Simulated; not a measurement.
**PbSe (CsCl type): optics runs under varied settings**

Aim: run 2 optics inputs for PbSe (CsCl type) as typed, and read from each log whether it ends well.

Method: plane waves, PAW; the settings change from run to run, as each input shows.

1 further run of the same task is left out (it didn't finish). Runs told in other sessions of the task aren't counted.

## 1. Starting point

Symmetry: Pm-3m, No. 221, cubic system. The conventional cell has a = 3.768 Å, b = 3.768 Å, c = 3.768 Å, α = 90.00°, β = 90.00°, γ = 90.00°. Pb (site symmetry m-3m) has 8 Se at 3.26 Å in its first shell of neighbours. Se (site symmetry m-3m) is surrounded by 8 Pb at 3.26 Å.

Coordinates:

```
Pb Se
1.0
     3.76816    0.00000    0.00000
     0.00000    3.76816    0.00000
     0.00000    0.00000    3.76816
Pb Se
1 1
Direct
  0.00000 0.00000 0.00000
  0.50000 0.50000 0.50000
```

The cell was relaxed beforehand with r2SCAN; those runs aren't shown. No run includes spin-orbit coupling, which matters for Pb.

For scale, an earlier run with the standard settings (PBE, 6×6×6, gaussian width 0.1 eV, scissors 0 eV) gave tallest peak of ε₂: 28.4 at 3.55 eV.

## 2. Input 1

input.yaml

```yaml
crystal:
  lattice:
    - [3.7681579291, 0.0, 0.0]
    - [0.0, 3.7681579291, 0.0]
    - [0.0, 0.0, 3.7681579291]
  atoms:
    - { symbol: Pb, position: [0.0, 0.0, 0.0] }
    - { symbol: Se, position: [0.5, 0.5, 0.5] }
kpoints:
  mp_grid: { grid: [6, 6, 6] }
hamiltonian:
  xc: r2scan
scf:
  occupations: { method: fermi_dirac, width: 0.02 }
output:
  optics:
    e_range: [0.5, 15]
    de: 0.05
    sigma: 0.05
    scissors: 0
    scheme: gaussian
    drude_damping: 0.02
    bands: { spectra_wanted_up_to: 15 }
    kdotp_interpolation: "off"
```

The run is started by

```bash
dft run input.yaml --threads 4 --pin off --max-ram 3686MiB --backend cpu --events-out ev --progress --plain --runs-dir out
```

Output:

```text
Warning: RAYON_NUM_THREADS=4 ignored (pool sized by the plan → 4); use --threads N
Engine: dft, aarch64-unknown-linux-gnu
Pseudopotentials: kind: paw
Pseudopotential: Pb, paw, valence charge 14, recommended cutoff 500 eV (meta_gga), Pb.paw
Pseudopotential: Se, paw, valence charge 16, recommended cutoff 500 eV (meta_gga), Se.paw
Functional definition: r2SCAN
  parameter k0 = 0.174
  parameter k1 = 0.065
  parameter a1 = 4.9479
  exchange = r2scan_x(k0 = k0, k1 = k1, a1 = a1)
  correlation = r2scan_c
Crystal: 2 atoms, lattice volume = 53.504 Å³
Basis set: ecut = 500 eV, 1357 PW (Γ), exchange–correlation on 120×120×120 points (64 copies of the dense FFT grid, shifted against one another)
Bands: 19, of which v1, the nominal top of the filled ones, is band 15 counted from 1 (14 counted from 0)
Symmetry: 48 space group operations
Space group: Pm-3m (ITA 221), of the structure as read, at distance tolerance 3.8e-5 Å
k-points: 20 of 216
Non-local potential: Pb, projectors of the file, l = 0: 2, l = 1: 2, l = 2: 2, l = 3: 2
Non-local potential: Se, projectors of the file, l = 0: 2, l = 1: 2, l = 2: 3, l = 3: 1
PAW form: soft (Blöchl's): semilocal exchange-correlation on the pseudo side does not see the compensation charge
PAW frozen core: Pb, regenerated for the run's functional (the file was generated under x = pbe(κ = 0.804, μ = 0.2195149727645171), c = pbe(β = 0.06672455060314922))
PAW frozen core: Se, regenerated for the run's functional (the file was generated under x = pbe(κ = 0.804, μ = 0.2195149727645171), c = pbe(β = 0.06672455060314922))
PAW one-centre angular grid: Pb, 590 points (default); XC on 160 Gauss nodes
PAW one-centre angular grid: Se, 590 points (default); XC on 160 Gauss nodes
Initial density: superposition of atomic densities (neutral atoms: chi_scale 0, normalization atom), corrected by the library's trained network
Initial wavefunctions: pseudopotential atomic-orbital guess
Functional: x = r2scan, c = r2scan; τ floored in thin density (d = 2e-4 eV/Å³)
SCF iter   1: F=—  HF=-17399.810269 eV  |F-HF|=—  |Δ(HF+E_count)|=         —  Δρ=8.35e-3  dr2=6.64e-2  dr2_τ=5.29e-3  ethr=1.77e-3  ⟨swp⟩=6.8  Hψ=1938  notcnv=0
preconditioner: auto → Resta (q_TF=auto, 2.477 Å⁻¹)  ε∞=3.0  [insulator: Δε(μ)=0.297 eV  Ē_g=16.231 eV  σ=0.020 eV  W_gap=0.63  n_scr=18 (ndim 8)  ℏωp=22.7 eV  f_vac=0.000  D(μ)=0.87/eV (n_scr^D=6)  ε∞_Penn≈3.0]
SCF iter   2: F=—  HF=-17399.802960 eV  |F-HF|=—  |Δ(HF+E_count)|=   7.31e-3  Δρ=3.15e-3  dr2=7.68e-3  dr2_τ=4.62e-4  ethr=2.21e-4  ⟨swp⟩=2.9  Hψ=875  notcnv=0
SCF iter   3: F=—  HF=-17399.802304 eV  |F-HF|=—  |Δ(HF+E_count)|=   6.57e-4  Δρ=1.05e-3  dr2=7.87e-4  dr2_τ=1.86e-5  ethr=2.56e-5  ⟨swp⟩=2.9  Hψ=762  notcnv=0
SCF iter   4: F=—  HF=-17399.802403 eV  |F-HF|=—  |Δ(HF+E_count)|=   9.95e-5  Δρ=4.47e-4  dr2=6.15e-5  dr2_τ=2.25e-6  ethr=2.62e-6  ⟨swp⟩=2.0  Hψ=544  notcnv=0
SCF iter   5: F=—  HF=-17399.802451 eV  |F-HF|=—  |Δ(HF+E_count)|=   4.84e-5  Δρ=6.35e-5  dr2=1.92e-6  dr2_τ=5.29e-8  ethr=2.05e-7  ⟨swp⟩=2.1  Hψ=475  notcnv=0
SCF iter   6: F=—  HF=-17399.802452 eV  |F-HF|=—  |Δ(HF+E_count)|=   7.50e-7  Δρ=1.19e-5  dr2=7.05e-8  dr2_τ=6.06e-9  ethr=6.40e-9  ⟨swp⟩=2.2  Hψ=558  notcnv=0
SCF iter   7: F=—  HF=-17399.802452 eV  |F-HF|=—  |Δ(HF+E_count)|=   6.96e-8  Δρ=4.95e-6  dr2=1.10e-8  dr2_τ=2.62e-10  ethr=2.35e-10  ⟨swp⟩=2.0  Hψ=684  notcnv=0
SCF iter   8: F=—  HF=-17399.802452 eV  |F-HF|=—  |Δ(HF+E_count)|=   2.32e-9  Δρ=4.60e-7  dr2=1.12e-10  dr2_τ=4.98e-12  ethr=3.68e-11  ⟨swp⟩=2.1  Hψ=571  notcnv=0
SCF iter   9: F=—  HF=-17399.802452 eV  |F-HF|=—  |Δ(HF+E_count)|=  1.09e-10  Δρ=1.55e-7  dr2=1.41e-11  dr2_τ=5.20e-13  ethr=1.00e-12  ⟨swp⟩=3.1  Hψ=1087  notcnv=0
SCF iter  10: F=-17399.802452 eV  HF=-17399.802452 eV  |F-HF|=0.00e0  |Δ(HF+E_count)|=    0.00e0  Δρ=1.62e-8  dr2=2.65e-13  dr2_τ=3.14e-15  ethr=1.00e-12  ⟨swp⟩=3.0  Hψ=912  notcnv=0
SCF 1 converged in 10 iterations: F = -17399.802452 eV  dr2 = 2.65e-13
NSCF: frozen V_eff on 20 k-points
WARN: output.optics: on 1 of the rows wanted, those up to 15.000 eV, the energy-loss function is not bounded in the bands left out, and is left empty along some axis. In full: what the bands over the 39 summed would add to eps1, eps2 and the energy-loss function is held between a lower and an upper bound (9 Lanczos steps). eps1, eps2 and their loss function (loss_summed_bands) are given on every row as the summed bands alone make them. Along an axis, on a row where the two bounds hold the loss function to about 1 % of the greater of itself and 0.5 % of |1/eps|, its cell (loss_completed) is given, with the completed eps1 and eps2 that it is formed of (a cell that is left empty reads nan in the table and null in the record). The two bounds hold it so along every axis on 290 of the 291 rows up to 15.000 eV; on the other 1, the lowest at 1.100 eV, those cells are left empty along some axis; the steps ended with no row wanted left that a further step could bound, as where the summed bands' own error is too great, or, of a sum inside the cells of its k-points, where these part, or are assumed to part, too far in what the bands left out add (a denser output.optics.nscf_kmesh narrows that). The run works to bound the rows up to 15.000 eV and no higher ones: a peak of the loss function over that energy may be left empty with no warning. To have the run work for it, set output.optics.bands.spectra_wanted_up_to to a higher energy. perfect_screening_sum, loss_f_sum_n_eff and, beside carriers, perfect_screening_limit are those of loss_summed_bands: over the bounded function the two sums would run over rows that are not all bounded, and lack what the bands left out lay past the top of the energy grid. Bounded is said of the bands left out alone, which are those that the basis at basis.ecutwfc holds: it says nothing of that cutoff, of the k-point mesh, of what the sum inside its cells errs by (eps2_relative_error), of the factors of all_electron_strengths, nor of how far the SCF is converged
SCF converged after 10 iterations
Free energy (F): -17399.802452 eV
Harris-Foulkes:  -17399.802452 eV  (|F-HF|=0.00e0)
Internal energy: -17399.801428 eV  (E = F + TS)
E sigma→0 (E₀):  -17399.801940 eV
Entropy (-TS):   -0.001024 eV (-0.512 meV/atom)
Fermi energy:    9.705552 eV
--- Per-component energies (eV) ---
  E_band       = -416.421114
  E_kinetic    = 405.137306
  E_local      = -3309.128933  (includes V_loc(G=0)·N_el)
  E_nonlocal   = -244.876579
  E_hartree    = 1549.871383
  E_xc         = -307.303723
  E_vxc        = -251.204334  (∫ρ·V_xc dr)
  E_paw        = -12355.854505  (= ΣΔE_a)
  E_vpaw       = -131.607240  (= ΣTr[D̂ρ^β])
  E_aug_tail   = -0.000195  (compensation charges beyond the density's cutoff)
  E_vtau       = 15.516102  (kinetic-family band-sum trace: ∫τ·v_τ [+ j·A + Jᵃ·Aᵃ] dr)
  E_ewald      = -3136.846913
  E_core_change = -0.799268  (= ΣΔE_core)
  E_smearing   = -0.001024  (= −TS)
  E_closure    = -0.000000  (closes the sum)
  Σ components = -17399.802452   (vs F -17399.802452, Δ=0.00e0)
--- Band table (eV; the first three rows and the last of 20) ---
  k-point 0: bands = ["-37.8787", "-37.8787", "-37.8787", "-37.8776", "-37.8776", "-8.1360", "-8.1360", "-7.9763", "-7.9763", "-7.9763", "-4.1739", "2.4347", "7.9851", "7.9851", "7.9851", "15.2256", "15.2256", "16.0734", "16.0734"]
  k-point 1: bands = ["-37.8787", "-37.8787", "-37.8787", "-37.8776", "-37.8775", "-8.1343", "-8.1063", "-7.9875", "-7.9875", "-7.9753", "-3.9606", "1.9732", "7.9485", "8.2306", "8.2306", "14.0913", "15.3798", "15.3798", "15.4465"]
  k-point 2: bands = ["-37.8788", "-37.8788", "-37.8787", "-37.8776", "-37.8771", "-8.1309", "-8.0473", "-8.0096", "-8.0096", "-7.9732", "-3.4205", "0.9292", "8.3822", "8.8431", "8.8431", "11.7097", "13.9852", "13.9852", "16.0678"]
  k-point 19: bands = ["-37.8790", "-37.8790", "-37.8790", "-37.8765", "-37.8765", "-8.0708", "-8.0708", "-8.0708", "-7.9402", "-7.9402", "-2.0899", "2.9623", "7.1266", "7.1266", "7.1266", "9.1334", "9.1334", "9.1334", "24.5686"]
```

It took 4.4 s on 4 threads of Arm Neoverse V2, shared host; peak memory 0.45 GiB.

optics.tsv begins:

```
# drude_damping_ev = 2e-2
# drude_plasma_energy_squared_ev2(xx yy zz xy xz yz) = 0.350453 0.350453 0.350453 0.000000 0.000000 0.000000
# drude_plasma_energy_ev(xx yy zz) = 0.591991 0.591991 0.591991
# f_sum_n_eff(xx yy zz) = 19.335663 19.335663 19.335663 of n_electrons = 30.000000
# n_bands = 39
# n_bands_set_by = photon_energy
# valid_up_to_ev = 24.182365
```

The dielectric function from optics.tsv (isotropic), one row in 7 (narrow peaks fall between the rows):

```
E (eV)   ε₂ xx   ε₁ xx
  0.50    0.06   58.18
  0.85   13.51  -86.81
  1.20    0.00    5.40
  1.55    0.00   17.00
  1.90    0.00   30.00
  2.25  138.52   53.17
  2.60    0.02  -13.24
  2.95   21.84   30.52
  3.30   22.38  -18.24
  3.65   22.42   32.19
  4.00    6.87  -33.85
  4.35   27.67  -11.01
  4.70    1.58   -5.87
  5.05    6.04   -3.94
  5.40    2.43  -12.43
  5.75    4.51   -7.09
  6.10    0.24   -5.59
  6.45    1.59   -1.25
  6.80    1.30   -1.14
  7.15    2.96    8.71
  7.50    2.20   -1.34
  7.85    2.83    1.97
  8.20    3.43  -10.89
  8.55    0.01   -3.03
  8.90    1.00   -3.65
  9.25    0.30   -2.85
  9.60    0.00    0.35
  9.95    7.21    4.60
 10.30    1.37    1.36
 10.65    2.51   -0.72
 11.00    0.90   -1.43
 11.35    1.80   -2.45
 11.70    0.96   -1.21
 12.05    1.65   -0.46
 12.40    1.18   -0.35
 12.75    1.20   -0.90
 13.10    0.99   -1.86
 13.45    0.61   -1.14
 13.80    0.16   -0.14
 14.15    1.35   -0.36
 14.50    1.14   -0.08
 14.85    0.49   -0.54
```

Tallest peaks of ε₂: 220.8 at 0.75 eV, 138.5 at 2.25 eV, 73.7 at 2.45 eV.

## 3. Input 2

input.yaml

```yaml
crystal:
  lattice:
    - [3.7681579291, 0.0, 0.0]
    - [0.0, 3.7681579291, 0.0]
    - [0.0, 0.0, 3.7681579291]
  atoms:
    - { symbol: Pb, position: [0.0, 0.0, 0.0] }
    - { symbol: Se, position: [0.5, 0.5, 0.5] }
kpoints:
  mp_grid: { grid: [4, 4, 4] }
hamiltonian:
  xc: lda
scf:
  occupations: { method: fermi_dirac, width: 0.02 }
output:
  optics:
    e_range: [0, 15]
    de: 0.2
    sigma: 0.25
    scissors: 0
    scheme: fermi_dirac
    drude_damping: 0.1
    bands: scf
```

The run is started by

```bash
dft run input.yaml --threads 4 --pin off --max-ram 3686MiB --backend cpu --events-out ev --progress --plain --runs-dir out
```

Output:

```text
Warning: RAYON_NUM_THREADS=4 ignored (pool sized by the plan → 4); use --threads N
Engine: dft, aarch64-unknown-linux-gnu
Pseudopotentials: kind: paw
Pseudopotential: Pb, paw, valence charge 14, recommended cutoff 420 eV (normal), Pb.paw
Pseudopotential: Se, paw, valence charge 16, recommended cutoff 420 eV (normal), Se.paw
Functional definition: SPW92
  exchange = slater_x
  correlation = pw_c
Crystal: 2 atoms, lattice volume = 53.504 Å³
Basis set: ecut = 420 eV, 1021 PW (Γ)
Bands: 19, of which v1, the nominal top of the filled ones, is band 15 counted from 1 (14 counted from 0)
Symmetry: 48 space group operations
Space group: Pm-3m (ITA 221), of the structure as read, at distance tolerance 3.8e-5 Å
k-points: 10 of 64
Non-local potential: Pb, projectors of the file, l = 0: 2, l = 1: 2, l = 2: 2, l = 3: 2
Non-local potential: Se, projectors of the file, l = 0: 2, l = 1: 2, l = 2: 3, l = 3: 1
PAW form: soft (Blöchl's): semilocal exchange-correlation on the pseudo side does not see the compensation charge
PAW frozen core: Pb, regenerated for the run's functional, and the local potential with it (the file was generated under x = pbe(κ = 0.804, μ = 0.2195149727645171), c = pbe(β = 0.06672455060314922))
PAW frozen core: Se, regenerated for the run's functional, and the local potential with it (the file was generated under x = pbe(κ = 0.804, μ = 0.2195149727645171), c = pbe(β = 0.06672455060314922))
PAW one-centre angular grid: Pb, 590 points (default); XC on 64 Gauss nodes
PAW one-centre angular grid: Se, 590 points (default); XC on 64 Gauss nodes
Initial density: superposition of atomic densities (neutral atoms: chi_scale 0, normalization atom), corrected by the library's trained network
Initial wavefunctions: pseudopotential atomic-orbital guess
Functional: x = slater, c = lda
SCF iter   1: F=—  HF=-16986.091750 eV  |F-HF|=—  |Δ(HF+E_count)|=         —  Δρ=4.80e-3  dr2=7.36e-3  ethr=1.77e-3  ⟨swp⟩=7.3  Hψ=965  notcnv=0
preconditioner: auto → Resta (q_TF=auto, 2.477 Å⁻¹)  ε∞=3.2  [insulator: Δε(μ)=0.073 eV  Ē_g=15.286 eV  σ=0.020 eV  W_gap=0.67  n_scr=18 (ndim 8)  ℏωp=22.7 eV  f_vac=0.000  D(μ)=2.18/eV (n_scr^D=18)  ε∞_Penn≈3.2]
SCF iter   2: F=—  HF=-16986.088928 eV  |F-HF|=—  |Δ(HF+E_count)|=   2.82e-3  Δρ=2.47e-3  dr2=2.36e-3  ethr=2.45e-5  ⟨swp⟩=2.5  Hψ=352  notcnv=0
SCF iter   3: F=—  HF=-16986.088143 eV  |F-HF|=—  |Δ(HF+E_count)|=   7.85e-4  Δρ=4.14e-4  dr2=1.64e-4  ethr=7.88e-6  ⟨swp⟩=2.0  Hψ=270  notcnv=0
SCF iter   4: F=—  HF=-16986.088130 eV  |F-HF|=—  |Δ(HF+E_count)|=   1.24e-5  Δρ=2.64e-4  dr2=3.15e-5  ethr=5.48e-7  ⟨swp⟩=2.0  Hψ=343  notcnv=0
SCF iter   5: F=—  HF=-16986.088092 eV  |F-HF|=—  |Δ(HF+E_count)|=   3.85e-5  Δρ=8.31e-5  dr2=2.67e-6  ethr=1.05e-7  ⟨swp⟩=2.0  Hψ=339  notcnv=0
SCF iter   6: F=—  HF=-16986.088093 eV  |F-HF|=—  |Δ(HF+E_count)|=   1.32e-6  Δρ=1.39e-5  dr2=1.11e-7  ethr=8.92e-9  ⟨swp⟩=2.0  Hψ=342  notcnv=0
SCF iter   7: F=—  HF=-16986.088093 eV  |F-HF|=—  |Δ(HF+E_count)|=   3.41e-9  Δρ=4.54e-6  dr2=1.57e-8  ethr=3.69e-10  ⟨swp⟩=2.0  Hψ=335  notcnv=0
SCF iter   8: F=—  HF=-16986.088093 eV  |F-HF|=—  |Δ(HF+E_count)|=   8.60e-9  Δρ=1.16e-6  dr2=7.08e-10  ethr=5.22e-11  ⟨swp⟩=2.0  Hψ=342  notcnv=0
SCF iter   9: F=—  HF=-16986.088093 eV  |F-HF|=—  |Δ(HF+E_count)|=  3.02e-10  Δρ=1.97e-7  dr2=1.96e-11  ethr=2.36e-12  ⟨swp⟩=2.3  Hψ=326  notcnv=0
SCF iter  10: F=-16986.088093 eV  HF=-16986.088093 eV  |F-HF|=3.64e-12  |Δ(HF+E_count)|=  2.91e-11  Δρ=1.80e-8  dr2=1.23e-13  ethr=1.00e-12  ⟨swp⟩=3.0  Hψ=492  notcnv=0
SCF 1 converged in 10 iterations: F = -16986.088093 eV  dr2 = 1.23e-13
Optics k sum: 0 of 10 k-points
[...]
SCF converged after 10 iterations
Free energy (F): -16986.088093 eV
Harris-Foulkes:  -16986.088093 eV  (|F-HF|=3.64e-12)
Internal energy: -16986.085561 eV  (E = F + TS)
E sigma→0 (E₀):  -16986.086827 eV
Entropy (-TS):   -0.002532 eV (-1.266 meV/atom)
Fermi energy:    9.348660 eV
--- Per-component energies (eV) ---
  E_band       = -406.770018
  E_kinetic    = 406.158882
  E_local      = -3317.864452  (includes V_loc(G=0)·N_el)
  E_nonlocal   = -235.292488
  E_hartree    = 1545.827465
  E_xc         = -323.037310
  E_vxc        = -232.258520  (∫ρ·V_xc dr)
  E_paw        = -11927.169817  (= ΣΔE_a)
  E_vpaw       = -119.167786  (= ΣTr[D̂ρ^β])
  E_aug_tail   = -0.000576  (compensation charges beyond the density's cutoff)
  E_ewald      = -3136.846913
  E_core_change = 2.139649  (= ΣΔE_core)
  E_smearing   = -0.002532  (= −TS)
  E_closure    = 0.000000  (closes the sum)
  Σ components = -16986.088093   (vs F -16986.088093, Δ=0.00e0)
--- Band table (eV; the first three rows and the last of 10) ---
  k-point 0: bands = ["-37.5396", "-37.5396", "-37.5396", "-37.5391", "-37.5391", "-7.4617", "-7.4617", "-7.3054", "-7.3054", "-7.3054", "-3.9143", "2.2281", "7.8883", "7.8883", "7.8883", "14.5007", "14.5007", "15.4223", "15.4223"]
  k-point 1: bands = ["-37.5397", "-37.5397", "-37.5396", "-37.5391", "-37.5387", "-7.4581", "-7.4004", "-7.3282", "-7.3282", "-7.3034", "-3.4707", "1.3708", "7.8455", "8.4071", "8.4071", "12.2992", "14.1301", "14.1301", "14.9762"]
  k-point 2: bands = ["-37.5398", "-37.5398", "-37.5396", "-37.5391", "-37.5384", "-7.4545", "-7.3508", "-7.3508", "-7.3395", "-7.3013", "-2.8183", "0.2873", "9.1441", "9.1644", "9.1644", "9.3798", "12.7138", "12.7138", "15.8826"]
  k-point 9: bands = ["-37.5399", "-37.5399", "-37.5399", "-37.5381", "-37.5381", "-7.4030", "-7.4030", "-7.4030", "-7.2575", "-7.2575", "-1.9234", "2.8568", "7.0618", "7.0618", "7.0618", "8.6708", "8.6708", "8.6708", "23.2112"]
```

Run time: 2.5 s. Hardware: 4 threads of Arm Neoverse V2, shared host; peak memory 0.45 GiB.

From the head of optics.tsv:

```
# eps2_relative_error = 0.0032
# drude_weight_relative_error = 0.0462
# drude_damping_ev = 1e-1
# drude_plasma_energy_squared_ev2(xx yy zz xy xz yz) = 12.402002 12.402002 12.402002 0.000000 0.000000 0.000000
# drude_plasma_energy_ev(xx yy zz) = 3.521648 3.521648 3.521648
# f_sum_n_eff(xx yy zz) = 9.784258 9.784258 9.784258 of n_electrons = 30.000000
# n_bands = 19
# valid_up_to_ev = 3.881758
```

The dielectric function from optics.tsv (isotropic), one row in 2, cut at 3.8 eV, above which the bands summed leave lines out:

```tsv
E (eV)	ε₂ xx	ε₁ xx
0.20	129.59	-215.42
0.60	16.54	-7.33
1.00	12.93	11.07
1.40	15.34	16.79
1.80	20.94	16.28
2.20	24.09	10.49
2.60	23.19	5.24
3.00	22.20	1.90
3.40	21.73	-2.52
3.80	18.01	-7.76
```

Tallest peaks of ε₂ in the range shown: 24.1 at 2.20 eV. At the low end of the range, 0.20 eV, ε₂ stands higher still (129.6). The bands are partly filled, so the low end hangs on the mesh and the damping.

## 4. Summary

| input | settings | ended | result | time |
| --- | --- | --- | --- | --- |
| 1 | r2SCAN, 6×6×6, gaussian width 0.05 eV, scissors 0 eV | converged | tallest peak of ε₂: 220.8 at 0.75 eV (peaks narrower than the grid or mesh resolves) | 4.4 s |
| 2 | LDA, 4×4×4, fermi-dirac width 0.25 eV, scissors 0 eV | converged | tallest peak of ε₂: 24.1 at 2.20 eV, under the rise at the low end (129.6 at 0.20 eV) (complete to 3.8 eV) | 2.5 s |

**Reading.** 2 converged. These values shouldn't be quoted for the material: the settings weren't chosen for accuracy.
